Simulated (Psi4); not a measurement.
# CH4FIn (SMILES [CH3][InH][F]) at M06-L/def2-SVPD (core potential)

What is the vertical singlet–triplet gap of CH4FIn at M06-L/def2-SVPD (core potential)? 

Program for the calculation: Psi4 1.11.

1 further run of the same task is left out (set aside as unsound or not needed).

## 1. Starting point

The species is CH4FIn (7 atoms), meant as a singlet with charge 0. SMILES: `[CH3][InH][F]`. Geometry: a GFN2-xTB relaxation, a rough one for these elements and not checked as a minimum.

Bond lengths: C1–In2 2.214 Å, In2–F3 1.965 Å, C1–H4 1.085 Å, C1–H5 1.087 Å, C1–H6 1.086 Å, In2–H7 1.719 Å. Angles: C1–In2–F3 108.7°, C1–In2–H7 144.7°, F3–In2–H7 106.6°, In2–C1–H4 111.4°, In2–C1–H5 103.2°, In2–C1–H6 109.0°, H4–C1–H5 111.5°, H4–C1–H6 110.8°, H5–C1–H6 110.7°.

## 2. The energy at M06-L/def2-SVPD (core potential)

The input, calc.py:

```python
import psi4

psi4.set_memory('1600 MB')
psi4.set_num_threads(1)
psi4.core.set_output_file('psi4.out', False)

mol = psi4.geometry("""
0 1
C     -1.82025979     0.86148835    -0.55480469
In     2.03028395    -0.61718455     0.14938285
F      1.93286857    -2.80847317     3.14554362
H     -2.28879849     0.81069251    -2.54941062
H     -3.01549267    -0.40836982     0.53129650
H     -1.94464157     2.77542186     0.17464849
H      5.10603999    -0.61357518    -0.89663725
units bohr
symmetry c1
""")

psi4.set_options({
    'basis': 'def2-SVPD',
    'puream': True,
    'e_convergence': 1e-09,
    'd_convergence': 1e-08,
    'scf_type': 'pk',
    'dft_radial_points': 99,
    'dft_spherical_points': 590,
})

e_tot, wfn = psi4.energy("M06-L", return_wfn=True)
psi4.oeprop(wfn, "LOWDIN_CHARGES", "WIBERG_LOWDIN_INDICES", "MULLIKEN_CHARGES", title="M06-L")
print(f'total energy {e_tot:.8f} hartree = {e_tot * 27.211386:.5f} eV')
for k, v in sorted(psi4.core.scalar_variables().items()):
    print(f'{k:45s} {v:18.10f}')
```

Launch:

```sh
python calc.py
```

psi4.out:

```text
[...]
    !!!  WARNING: ECP capability is in beta. Please check occupations closely.  !!!
[...]
  Running in c1 symmetry.
[...]
  Nuclear repulsion =  124.333356762678548
[...]
  Multiplicity = 1
[...]
  Nalpha       = 20
  Nbeta        = 20
[...]
    Number of basis functions: 107
[...]
   @RKS iter   1:  -330.09305994882112   -8.95306e-01   8.82734e-03 ADIIS/DIIS
[...]
   @RKS iter  12:  -330.52354082878196   -1.09708e-11   8.88355e-09 DIIS
[...]
    Orbital Energies [Eh]
    ---------------------
    Doubly Occupied:
       1A    -24.414977     2A    -10.067722     3A     -4.598166
       4A     -3.023786     5A     -3.010597     6A     -3.007315
       7A     -1.036555     8A     -0.732687     9A     -0.725380
      10A     -0.723121    11A     -0.718832    12A     -0.716493
      13A     -0.641773    14A     -0.388831    15A     -0.379344
      16A     -0.377845    17A     -0.304726    18A     -0.297636
      19A     -0.294180    20A     -0.257113
[...]
  @RKS Final Energy:  -330.52354082878196
   => Energetics <=
    Nuclear Repulsion Energy =            124.3333567626785481
    One-Electron Energy =                -776.1363138950816847
    Two-Electron Energy =                 355.5322783923799079
    DFT Exchange-Correlation Energy =     -34.2528620887587962
    Empirical Dispersion Energy =           0.0000000000000000
    VV10 Nonlocal Energy =                  0.0000000000000000
    Total Energy =                       -330.5235408287819610
[...]
 Multipole Moments:
 ------------------------------------------------------------------------------------
     Multipole            Electronic (a.u.)      Nuclear  (a.u.)        Total (a.u.)
 ------------------------------------------------------------------------------------
 L = 1.  Multiply by 2.5417464519 to convert [e a0] to [Debye]
 Dipole X            :         18.4444519          -18.6633688           -0.2189169
 Dipole Y            :          1.6350219           -0.7971982            0.8378237
 Dipole Z            :         -8.4255665            7.3684873           -1.0570792
 Magnitude           :                                                    1.3664881
[...]
  Mulliken Charges: (a.u.)
   Center  Symbol    Alpha    Beta     Spin     Total
       1     C     3.02009  3.02009  0.00000 -0.04018
       2    IN    10.02719 10.02719  0.00000  0.94562
       3     F     4.83812  4.83812  0.00000 -0.67625
       4     H     0.51931  0.51931  0.00000 -0.03862
       5     H     0.49146  0.49146  0.00000  0.01707
       6     H     0.51330  0.51330  0.00000 -0.02660
       7     H     0.59053  0.59053  0.00000 -0.18105
   Total alpha = 20.00000, Total beta = 20.00000, Total charge =  0.00000
  Lowdin Charges: (a.u.)
[...]
```

The script printed:

```text
total energy -330.52354083 hartree = -8994.00365 eV
CURRENT ENERGY                                   -330.5235408288
CURRENT REFERENCE ENERGY                         -330.5235408288
DD SOLVATION ENERGY                                 0.0000000000
DFT FUNCTIONAL TOTAL ENERGY                      -330.5235408288
DFT TOTAL ENERGY                                 -330.5235408288
DFT VV10 ENERGY                                     0.0000000000
DFT XC ENERGY                                     -34.2528620888
GRID ELECTRONS ALPHA                               19.9999942723
GRID ELECTRONS BETA                                19.9999942723
GRID ELECTRONS TOTAL                               39.9999885445
NUCLEAR REPULSION ENERGY                          124.3333567627
ONE-ELECTRON ENERGY                              -776.1363138951
PCM POLARIZATION ENERGY                             0.0000000000
PE ENERGY                                           0.0000000000
SCF ITERATION ENERGY                             -330.5235408288
SCF ITERATIONS                                     12.0000000000
SCF TOTAL ENERGY                                 -330.5235408288
TWO-ELECTRON ENERGY                               355.5322783924
XC GRID RADIAL POINTS                              99.0000000000
XC GRID SPHERICAL POINTS                          590.0000000000
XC GRID TOTAL POINTS                           392587.0000000000
```

Wall time 27 s (1 thread of Intel Xeon 6975P-C (Granite Rapids), shared host); peak memory 0.62 GiB.

## 3. The triplet, same level

The input, calc.in:

```
memory 1600 MB

molecule m {
  0 3
  C     -0.963240     0.455880    -0.293590
  In     1.074380    -0.326600     0.079050
  F      1.022830    -1.486180     1.664550
  H     -1.211180     0.429000    -1.349090
  H     -1.595730    -0.216100     0.281150
  H     -1.029060     1.468690     0.092420
  H      2.702000    -0.324690    -0.474480
  symmetry c1
}

set {
  basis                def2-SVPD
  reference            uks
  puream               true
  e_convergence        1e-09
  d_convergence        1e-08
  scf_type             pk
  dft_radial_points    99
  dft_spherical_points 590
  maxiter              200
}

energy('m06-l')
```

Launch:

```sh
psi4 -i calc.in -o calc.out -n 1
```

calc.out:

```text
[...]
    !!!  WARNING: ECP capability is in beta. Please check occupations closely.  !!!
[...]
  Running in c1 symmetry.
[...]
  Nuclear repulsion =  124.333356673390298
[...]
  Multiplicity = 3
[...]
  Nalpha       = 21
  Nbeta        = 19
[...]
    Number of basis functions: 107
[...]
   @UKS iter   1:  -329.89273842144354   -6.72112e-01   8.67917e-03 DIIS/ADIIS
[...]
   @UKS iter  20:  -330.33889262905433   -4.83169e-12   3.34645e-09 DIIS
[...]
   @S^2 Observed:                2.009164315E+00
[...]
    Orbital Energies [Eh]
    ---------------------
    Alpha Occupied:
       1A    -24.457878     2A    -10.144492     3A     -4.602730
       4A     -3.021001     5A     -3.017747     6A     -3.016458
       7A     -1.076514     8A     -0.755134     9A     -0.734030
      10A     -0.726811    11A     -0.722567    12A     -0.720854
      13A     -0.698648    14A     -0.438677    15A     -0.434849
      16A     -0.420858    17A     -0.355743    18A     -0.335540
      19A     -0.329612    20A     -0.321967    21A     -0.089690
    Alpha Virtual:
      22A     -0.083055    23A     -0.000261    24A      0.009885
      25A      0.045945    26A      0.061204    27A      0.064211
[...]
  @UKS Final Energy:  -330.33889262905433
   => Energetics <=
    Nuclear Repulsion Energy =            124.3333566733902984
    One-Electron Energy =                -775.0443325190949508
    Two-Electron Energy =                 354.5110793270566774
    DFT Exchange-Correlation Energy =     -34.1389961104063602
    Empirical Dispersion Energy =           0.0000000000000000
    VV10 Nonlocal Energy =                  0.0000000000000000
    Total Energy =                       -330.3388926290543282
[...]
 Multipole Moments:
 ------------------------------------------------------------------------------------
     Multipole            Electronic (a.u.)      Nuclear  (a.u.)        Total (a.u.)
 ------------------------------------------------------------------------------------
 L = 1.  Multiply by 2.5417464519 to convert [e a0] to [Debye]
 Dipole X            :         17.6402439          -18.6633688           -1.0231249
 Dipole Y            :          1.7743842           -0.7971982            0.9771860
 Dipole Z            :         -8.2565089            7.3684873           -0.8880217
 Magnitude           :                                                    1.6704070
[...]
```

It took 64 s on 1 thread of Intel Xeon 6975P-C (Granite Rapids), shared host; peak memory 0.62 GiB.

## 4. Results

At M06-L/def2-SVPD (core potential):

```
                                        quantity          value
                           singlet: total energy  -330.52354 Eh
                          singlet: dipole moment         3.47 D
                            singlet: HOMO energy       -7.00 eV
                            singlet: LUMO energy       -1.79 eV
                          singlet: HOMO–LUMO gap        5.21 eV
                           triplet: total energy  -330.33889 Eh
                          triplet: dipole moment         4.25 D
     triplet: HOMO energy (highest over α and β)       -2.44 eV
                                   triplet: ⟨S²⟩          2.009
vertical energy of the triplet above the singlet       5.025 eV
```

**Reading.** At this shape the triplet lies 5.02 eV (116 kcal/mol) above the singlet. Mulliken charges (singlet) run from -0.68 on F3 to +0.95 on In2; in a basis this large or diffuse they mean little.
